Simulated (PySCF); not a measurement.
**Er(CN)3: how settings move a single point**

Aim: repeat the single point on relaxed Er(CN)3 with altered settings, some of them bad on purpose. The structure is generated, not taken from experiment.

The runs use PySCF 2.14.0; BP86, Er lcecp-1-SVP with ECP57, C def2-SVP, N def2-SVP; scalar-relativistic core potentials, no spin–orbit coupling.

3 further runs of the same task are left out: 2 for a known fault of the program, 1 that didn't finish.

## Step 1: Where the work starts

7 atoms, charge 0, spin multiplicity 1.

Bond lengths: Er1–C2 2.323 Å, Er1–C4 2.323 Å, Er1–C6 2.323 Å, C2–N3 1.181 Å, C4–N5 1.181 Å, C6–N7 1.181 Å. Angles: C2–Er1–C4 120.0°, C2–Er1–C6 120.0°, C4–Er1–C6 120.0°, Er1–C2–N3 180.0°, Er1–C4–N5 180.0°, Er1–C6–N7 180.0°.

Geometry (Å):

```mol
C3ErN3
  3D, bonds by distance, orders not assigned

  7  6  0  0  0  0  0  0  0  0999 V2000
   -0.0000    0.0000    0.0000 Er  0  0
    2.3232   -0.0000   -0.0000 C   0  0
    3.5043   -0.0000   -0.0000 N   0  0
   -1.1616    2.0119    0.0000 C   0  0
   -1.7522    3.0348    0.0000 N   0  0
   -1.1616   -2.0119   -0.0000 C   0  0
   -1.7522   -3.0348   -0.0000 N   0  0
  1  2  8  0
  1  4  8  0
  1  6  8  0
  2  3  8  0
  4  5  8  0
  6  7  8  0
M  END
```

Formal oxidation states: Er +3. Each metal's 11 4f electrons lie in its core potential, so multiplicities, spins and levels count the valence alone. An earlier session relaxed this geometry at BP86, Er lcecp-1-SVP with ECP57, C def2-SVP, N def2-SVP (singlet, point group D3h).

The sound run used a (50, 194) grid (finer on f atoms), a threshold of 1e-8 and at most 55 cycles, and ended at -316.643004 Eh.

## Step 2: Try 1

Contents of run.py (the lines that set the calculation):

```python
mol = gto.M(atom='''
Er     0.00000     0.00000     0.00000
C      2.32318     0.00000     0.00000
N      3.50431     0.00000     0.00000
C     -1.16159     2.01193     0.00000
N     -1.75215     3.03482     0.00000
C     -1.16159    -2.01193     0.00000
N     -1.75216    -3.03482     0.00000''',
    basis={'Er': 'lcecp-1-SVP', 'C': 'def2-SVP', 'N': 'def2-SVP'},
    ecp={'Er': 'lcecp-1-SVP'},
    charge=0, spin=0)
mf = dft.RKS(mol, xc='B88,P86')
mf.grids.atom_grid = (50, 194)  # f atoms: unpruned, at least (60, 302)
mf = mf.density_fit()  # fitting sets: Er AutoAux, C def2-universal-JKFIT, N def2-universal-JKFIT
mf.conv_tol = 1e-08; mf.max_cycle = 55
mf.kernel(dm0)  # dm0: smeared density
```

Launch:

```sh
$ OMP_NUM_THREADS=2 python run.py
```

Standard output:

```text
init E= -316.541105262855
  HOMO = -0.313419263387352  LUMO = -0.149062738321236  gap/eV = 4.47237
cycle= 1 E= -316.633203926292  delta_E= -0.0921  |g|= 0.162  |ddm|= 0.262
  HOMO = -0.287557503795461  LUMO = -0.192900433121375  gap/eV = 2.57575
cycle= 2 E= -316.534208039783  delta_E= 0.099  |g|= 0.62  |ddm|= 0.721
  HOMO = -0.303544875556334  LUMO = -0.166659741230169  gap/eV = 3.72483
cycle= 3 E= -316.640427605922  delta_E= -0.106  |g|= 0.0978  |ddm|= 0.483
  HOMO = -0.305733931797594  LUMO = -0.161648397628473  gap/eV = 3.92077
cycle= 4 E= -316.642969557718  delta_E= -0.00254  |g|= 0.0121  |ddm|= 0.11
  HOMO = -0.305693468012698  LUMO = -0.160745794357667  gap/eV = 3.94423
cycle= 5 E= -316.643004227966  delta_E= -3.47e-05  |g|= 0.00082  |ddm|= 0.0099
  HOMO = -0.305744939119357  LUMO = -0.160864923870462  gap/eV = 3.94239
cycle= 6 E= -316.643004354091  delta_E= -1.26e-07  |g|= 0.000398  |ddm|= 0.00139
  HOMO = -0.305740301170179  LUMO = -0.160853202893024  gap/eV = 3.94258
cycle= 7 E= -316.643004370476  delta_E= -1.64e-08  |g|= 0.000302  |ddm|= 0.000441
  HOMO = -0.305733853752977  LUMO = -0.160840385830475  gap/eV = 3.94275
cycle= 8 E= -316.643004391828  delta_E= -2.14e-08  |g|= 2.31e-05  |ddm|= 0.00022
  HOMO = -0.30573613926239  LUMO = -0.160842789619517  gap/eV = 3.94275
cycle= 9 E= -316.643004391988  delta_E= -1.61e-10  |g|= 8.99e-07  |ddm|= 2.73e-05
  HOMO = -0.305736003530526  LUMO = -0.160842602284799  gap/eV = 3.94275
Extra cycle  E= -316.643004391987  delta_E= 1.02e-12  |g|= 2.13e-06  |ddm|= 2.63e-06
converged SCF energy = -316.643004391987
```

Wall time 4.6 s (2 threads of Intel Xeon 6975P-C (Granite Rapids), shared host).

Changed: the starting guess (smeared density). It converges in 9 cycles, at the sound run's energy within 0.001 eV, with a largest force component of 0.01 eV/Å. The result survives the change.

## Step 3: Try 2

run.py (the lines that set the calculation), as its differences from that of step 2:

```diff
@@ -12,5 +12,5 @@
 mf = dft.RKS(mol, xc='B88,P86')
-mf.grids.atom_grid = (50, 194)  # f atoms: unpruned, at least (60, 302)
+mf.grids.atom_grid = (99, 590)  # f atoms: unpruned, at least (60, 302)
 mf = mf.density_fit()  # fitting sets: Er AutoAux, C def2-universal-JKFIT, N def2-universal-JKFIT
 mf.conv_tol = 1e-08; mf.max_cycle = 55
-mf.kernel(dm0)  # dm0: smeared density
+mf.kernel(dm0)  # dm0: free metal ions and neutral atoms
```

Launch:

```sh
$ OMP_NUM_THREADS=2 python run.py
```

Standard output:

```text
init E= -320.651041646018
  HOMO = -0.284835381523808  LUMO = -0.169805583415236  gap/eV = 3.13012
cycle= 1 E= -316.417574371383  delta_E= 4.23  |g|= 0.978  |ddm|= 3.72
  HOMO = -0.268237623399569  LUMO = -0.0880862587818811  gap/eV = 4.90217
cycle= 2 E= -314.320543261977  delta_E=  2.1  |g|= 3.04  |ddm|= 2.58
  HOMO = -0.312021034858303  LUMO = -0.153521091709897  gap/eV = 4.31300
cycle= 3 E= -316.636305321998  delta_E= -2.32  |g|= 0.147  |ddm|= 2.03
  HOMO = -0.299505298586343  LUMO = -0.170915996893481  gap/eV = 3.49909
cycle= 4 E= -316.637010094332  delta_E= -0.000705  |g|= 0.132  |ddm|= 0.334
  HOMO = -0.305669504781629  LUMO = -0.159789813889291  gap/eV = 3.96959
cycle= 5 E= -316.642973141839  delta_E= -0.00596  |g|= 0.0155  |ddm|= 0.174
  HOMO = -0.305690136721032  LUMO = -0.160951751986145  gap/eV = 3.93853
cycle= 6 E= -316.643028242071  delta_E= -5.51e-05  |g|= 0.00267  |ddm|= 0.0179
  HOMO = -0.305720461775436  LUMO = -0.160801193144427  gap/eV = 3.94345
cycle= 7 E= -316.643030012302  delta_E= -1.77e-06  |g|= 0.000348  |ddm|= 0.00245
  HOMO = -0.305742295570766  LUMO = -0.160853500030163  gap/eV = 3.94262
cycle= 8 E= -316.643030046008  delta_E= -3.37e-08  |g|= 0.000141  |ddm|= 0.000527
  HOMO = -0.305738043889075  LUMO = -0.160844530785931  gap/eV = 3.94275
cycle= 9 E= -316.643030049908  delta_E= -3.9e-09  |g|= 7.31e-05  |ddm|= 0.00011
  HOMO = -0.305735571817973  LUMO = -0.160839126718831  gap/eV = 3.94283
Extra cycle  E= -316.643030032135  delta_E= 1.78e-08  |g|= 0.000285  |ddm|= 0.000227
converged SCF energy = -316.643030032135
```

Run time: 9.7 s. Hardware: 2 threads of Intel Xeon 6975P-C (Granite Rapids), shared host.

Changed: the integration grid, to (99, 590). It converges in 9 cycles, -0.001 eV from the sound run, with a largest force component of 0.00 eV/Å. The result survives the change.

## Step 4: Try 3

run.py (the lines that set the calculation), as its differences from that of step 3:

```diff
@@ -12,5 +12,5 @@
 mf = dft.RKS(mol, xc='B88,P86')
-mf.grids.atom_grid = (99, 590)  # f atoms: unpruned, at least (60, 302)
+mf.grids.atom_grid = (50, 194)  # f atoms: unpruned, at least (60, 302)
 mf = mf.density_fit()  # fitting sets: Er AutoAux, C def2-universal-JKFIT, N def2-universal-JKFIT
-mf.conv_tol = 1e-08; mf.max_cycle = 55
-mf.kernel(dm0)  # dm0: free metal ions and neutral atoms
+mf.conv_tol = 1e-08; mf.max_cycle = 64
+mf.kernel(dm0)  # dm0: core Hamiltonian
```

Launch:

```sh
$ OMP_NUM_THREADS=2 python run.py
```

Standard output:

```text
init E= -291.801522338231
cycle= 1 E= -297.080983042324  delta_E= -5.28  |g|= 5.19  |ddm|= 34.9
  HOMO = -1.06937363179401  LUMO = -1.04865005367699  gap/eV = 0.56392
cycle= 2 E= -294.622622548544  delta_E= 2.46  |g|= 7.29  |ddm|= 30.3
  HOMO = -0.737777774737361  LUMO = -0.511914079340753  gap/eV = 6.14606
cycle= 3 E= -313.661682415943  delta_E=  -19  |g|= 3.55  |ddm|= 13.1
  HOMO = -0.312848624095888  LUMO = -0.308476584529247  gap/eV = 0.11897
cycle= 4 E= -302.641144084502  delta_E=   11  |g|= 5.64  |ddm|= 6.17
  HOMO = -0.361709050633995  LUMO = -0.129917196366343  gap/eV = 6.30738
cycle= 5 E= -316.250623104131  delta_E= -13.6  |g|= 1.02  |ddm|= 5.54
  HOMO = -0.31229220209714  LUMO = -0.175665262720822  gap/eV = 3.71781
cycle= 6 E= -316.620202306719  delta_E= -0.37  |g|= 0.292  |ddm|= 1.81
  HOMO = -0.297454147275751  LUMO = -0.170720109322792  gap/eV = 3.44861
cycle= 7 E= -316.605777109714  delta_E= 0.0144  |g|= 0.395  |ddm|= 0.362
  HOMO = -0.304797831260963  LUMO = -0.169954089181494  gap/eV = 3.66929
cycle= 8 E= -316.63088814262  delta_E= -0.0251  |g|= 0.225  |ddm|= 0.226
  HOMO = -0.308489423238607  LUMO = -0.169075705162935  gap/eV = 3.79364
cycle= 9 E= -316.636839852225  delta_E= -0.00595  |g|= 0.161  |ddm|= 0.0616
  HOMO = -0.30408100514315  LUMO = -0.162848381069317  gap/eV = 3.84314
cycle= 10 E= -316.641959214698  delta_E= -0.00512  |g|= 0.065  |ddm|= 0.0808
  HOMO = -0.305485633691678  LUMO = -0.161258911411563  gap/eV = 3.92461
cycle= 11 E= -316.642975282599  delta_E= -0.00102  |g|= 0.011  |ddm|= 0.0418
  HOMO = -0.305756784388917  LUMO = -0.160923321073021  gap/eV = 3.94112
cycle= 12 E= -316.643003926833  delta_E= -2.86e-05  |g|= 0.00126  |ddm|= 0.00951
  HOMO = -0.305713608397413  LUMO = -0.160864764633074  gap/eV = 3.94154
cycle= 13 E= -316.643004305147  delta_E= -3.78e-07  |g|= 0.000512  |ddm|= 0.00197
  HOMO = -0.305734794983256  LUMO = -0.160850125025472  gap/eV = 3.94251
cycle= 14 E= -316.643004387813  delta_E= -8.27e-08  |g|= 0.000128  |ddm|= 0.000633
  HOMO = -0.305734334150061  LUMO = -0.160845431996412  gap/eV = 3.94263
cycle= 15 E= -316.643004387482  delta_E= 3.31e-10  |g|= 0.000138  |ddm|= 0.000162
  HOMO = -0.305736299101299  LUMO = -0.160841683002453  gap/eV = 3.94278
cycle= 16 E= -316.64300439195  delta_E= -4.47e-09  |g|= 9.94e-06  |ddm|= 9.58e-05
  HOMO = -0.305735235809995  LUMO = -0.160844688114476  gap/eV = 3.94267
Extra cycle  E= -316.643004391605  delta_E= 3.45e-10  |g|= 3.78e-05  |ddm|= 4.14e-05
converged SCF energy = -316.643004391605
```

It took 6.1 s on 2 threads of Intel Xeon 6975P-C (Granite Rapids), shared host.

Changed: the starting guess (bare core Hamiltonian); the cycle limit is 64. It converges in 16 cycles, at the sound run's energy within 0.001 eV, with a largest force component of 0.01 eV/Å. The result survives the change.

## Step 5: Try 4

Contents of run.py (the lines that set the calculation):

```python
mol = gto.M(atom='''
Er     0.00000     0.00000     0.00000
C      2.60196     0.00000     0.00000
N      3.92483     0.00000     0.00000
C     -1.30098     2.25336     0.00000
N     -1.96241     3.39900     0.00000
C     -1.30098    -2.25336     0.00000
N     -1.96242    -3.39900     0.00000''',
    basis={'Er': 'lcecp-1-SVP', 'C': 'def2-SVP', 'N': 'def2-SVP'},
    ecp={'Er': 'lcecp-1-SVP'},
    charge=0, spin=0)
mf = dft.RKS(mol, xc='B88,P86')
mf.grids.atom_grid = (50, 194)  # f atoms: unpruned, at least (60, 302)
mf = mf.density_fit()  # fitting sets: Er AutoAux, C def2-universal-JKFIT, N def2-universal-JKFIT
mf.conv_tol = 1e-08; mf.max_cycle = 55
mf.kernel(dm0)  # dm0: free metal ions and neutral atoms
```

Launch:

```sh
$ OMP_NUM_THREADS=2 python run.py
```

Standard output:

```text
init E= -319.899874933748
  HOMO = -0.241688993346896  LUMO = -0.179526496014343  gap/eV = 1.69153
cycle= 1 E= -316.087723828081  delta_E= 3.81  |g|= 1.28  |ddm|= 3.58
  HOMO = -0.279272419981008  LUMO = -0.0975699957461097  gap/eV = 4.94437
cycle= 2 E= -312.058679783878  delta_E= 4.03  |g|= 3.98  |ddm|= 3.59
  HOMO = -0.324512399216917  LUMO = -0.163100260557601  gap/eV = 4.39225
cycle= 3 E= -316.450331916974  delta_E= -4.39  |g|= 0.422  |ddm|= 2.81
  HOMO = -0.274336446534158  LUMO = -0.21383542785648  gap/eV = 1.64632
cycle= 4 E= -316.462156774577  delta_E= -0.0118  |g|= 0.368  |ddm|= 1.05
  HOMO = -0.287004851150297  LUMO = -0.179453748370731  gap/eV = 2.92661
cycle= 5 E= -316.514994967114  delta_E= -0.0528  |g|= 0.0484  |ddm|= 0.58
  HOMO = -0.290815822282263  LUMO = -0.192407935830041  gap/eV = 2.67781
cycle= 6 E= -316.515443184777  delta_E= -0.000448  |g|= 0.0435  |ddm|= 0.116
  HOMO = -0.290622768101629  LUMO = -0.190283191252316  gap/eV = 2.73038
cycle= 7 E= -316.515950684825  delta_E= -0.000508  |g|= 0.00321  |ddm|= 0.0312
  HOMO = -0.290800411713553  LUMO = -0.190551258227128  gap/eV = 2.72792
cycle= 8 E= -316.515945432953  delta_E= 5.25e-06  |g|= 0.0055  |ddm|= 0.0045
  HOMO = -0.29080578682885  LUMO = -0.190548395042164  gap/eV = 2.72814
cycle= 9 E= -316.515952084186  delta_E= -6.65e-06  |g|= 0.00181  |ddm|= 0.00349
  HOMO = -0.290796320475304  LUMO = -0.190490933545003  gap/eV = 2.72945
cycle= 10 E= -316.515952885248  delta_E= -8.01e-07  |g|= 0.000332  |ddm|= 0.00102
  HOMO = -0.290796361162112  LUMO = -0.19048283957897  gap/eV = 2.72967
cycle= 11 E= -316.515952912837  delta_E= -2.76e-08  |g|= 8.02e-06  |ddm|= 0.000226
  HOMO = -0.290795917326997  LUMO = -0.190483738011028  gap/eV = 2.72963
cycle= 12 E= -316.515952912869  delta_E= -3.2e-11  |g|= 8.46e-07  |ddm|= 1.36e-05
  HOMO = -0.290795917213554  LUMO = -0.190483552171176  gap/eV = 2.72964
Extra cycle  E= -316.515952912866  delta_E= 3.52e-12  |g|= 3.64e-06  |ddm|= 3.7e-06
converged SCF energy = -316.515952912866
```

It took 5 s on 2 threads of Intel Xeon 6975P-C (Granite Rapids), shared host.

Changed: the scale of all coordinates (1.12). It converges in 12 cycles, +3.457 eV from the sound run, with a largest force component of 9.79 eV/Å. The setting is unsound, so these numbers aren't the compound's.

## Step 6: Try 5

Contents of run.py (the lines that set the calculation):

```python
mol = gto.M(atom='''
Er     0.00000     0.00000     0.00000
C      2.32318     0.00000     0.00000
N      3.50431     0.00000     0.00000
C     -1.16159     2.01193     0.00000
N     -1.75215     3.03482     0.00000
C     -1.16159    -2.01193     0.00000
N     -1.75216    -3.03482     0.00000''',
    basis={'Er': 'lcecp-1-SVP', 'C': 'def2-SVP', 'N': 'def2-SVP'},
    ecp={'Er': 'lcecp-1-SVP'},
    charge=0, spin=0)
mf = dft.RKS(mol, xc='B88,P86')
mf.grids.atom_grid = (15, 26)  # f atoms: unpruned
mf = mf.density_fit()  # fitting sets: Er AutoAux, C def2-universal-JKFIT, N def2-universal-JKFIT
mf.conv_tol = 1e-08; mf.max_cycle = 55
mf.kernel(dm0)  # dm0: free metal ions and neutral atoms
```

Launch:

```sh
$ OMP_NUM_THREADS=2 python run.py
```

Standard output:

```text
init E= -320.624522672888
  HOMO = -0.284588370641806  LUMO = -0.169242785670352  gap/eV = 3.13871
cycle= 1 E= -316.426306372144  delta_E=  4.2  |g|= 0.969  |ddm|= 3.74
  HOMO = -0.269289106863836  LUMO = -0.0906348454176107  gap/eV = 4.86143
cycle= 2 E= -314.394441641438  delta_E= 2.03  |g|=    3  |ddm|= 2.57
  HOMO = -0.311348809409108  LUMO = -0.157217650637385  gap/eV = 4.19412
cycle= 3 E= -316.640166890232  delta_E= -2.25  |g|= 0.139  |ddm|=    2
  HOMO = -0.300235951527409  LUMO = -0.174221062504968  gap/eV = 3.42904
cycle= 4 E= -316.639533467733  delta_E= 0.000633  |g|= 0.143  |ddm|= 0.32
  HOMO = -0.303861796529356  LUMO = -0.165026216618236  gap/eV = 3.77791
cycle= 5 E= -316.644428576069  delta_E= -0.0049  |g|= 0.0833  |ddm|= 0.173
  HOMO = -0.306261500380121  LUMO = -0.163975666074523  gap/eV = 3.87179
cycle= 6 E= -316.646027160426  delta_E= -0.0016  |g|= 0.0133  |ddm|= 0.0594
  HOMO = -0.306053319258241  LUMO = -0.164841586983777  gap/eV = 3.84257
cycle= 7 E= -316.64606920495  delta_E= -4.2e-05  |g|= 0.00196  |ddm|= 0.0153
  HOMO = -0.30601007054781  LUMO = -0.164798061612328  gap/eV = 3.84257
cycle= 8 E= -316.646069944075  delta_E= -7.39e-07  |g|= 0.000942  |ddm|= 0.00276
  HOMO = -0.306068473927467  LUMO = -0.164801417298398  gap/eV = 3.84407
cycle= 9 E= -316.646070241565  delta_E= -2.97e-07  |g|= 0.000102  |ddm|= 0.00125
  HOMO = -0.306065629341718  LUMO = -0.164801374916671  gap/eV = 3.84400
cycle= 10 E= -316.646070244337  delta_E= -2.77e-09  |g|= 2.9e-05  |ddm|= 0.000155
  HOMO = -0.306067065954405  LUMO = -0.164799364270761  gap/eV = 3.84409
Extra cycle  E= -316.646070242856  delta_E= 1.48e-09  |g|= 8.47e-05  |ddm|= 8.01e-05
converged SCF energy = -316.646070242856
```

Wall time 3.2 s (2 threads of Intel Xeon 6975P-C (Granite Rapids), shared host).

Changed: the integration grid, to (15, 26). It converges in 10 cycles, -0.083 eV from the sound run, with a largest force component of 3.27 eV/Å. The setting is unsound, so these numbers aren't the compound's.

## Step 7: Results

| run | changed | ending | energy change (eV) | cycles | time | usable |
| --- | --- | --- | --- | --- | --- | --- |
| 1 | the starting guess | converged | 0.000 | 9 | 4.6 s | yes |
| 2 | the integration grid | converged | -0.001 | 9 | 9.7 s | yes |
| 3 | the starting guess | converged | 0.000 | 16 | 6.1 s | yes |
| 4 | the scale of all coordinates | converged | +3.457 | 12 | 5 s | no |
| 5 | the integration grid | converged | -0.083 | 10 | 3.2 s | no |

3 of 5 altered runs give a usable result. 2 ended normally with numbers unfit to quote.
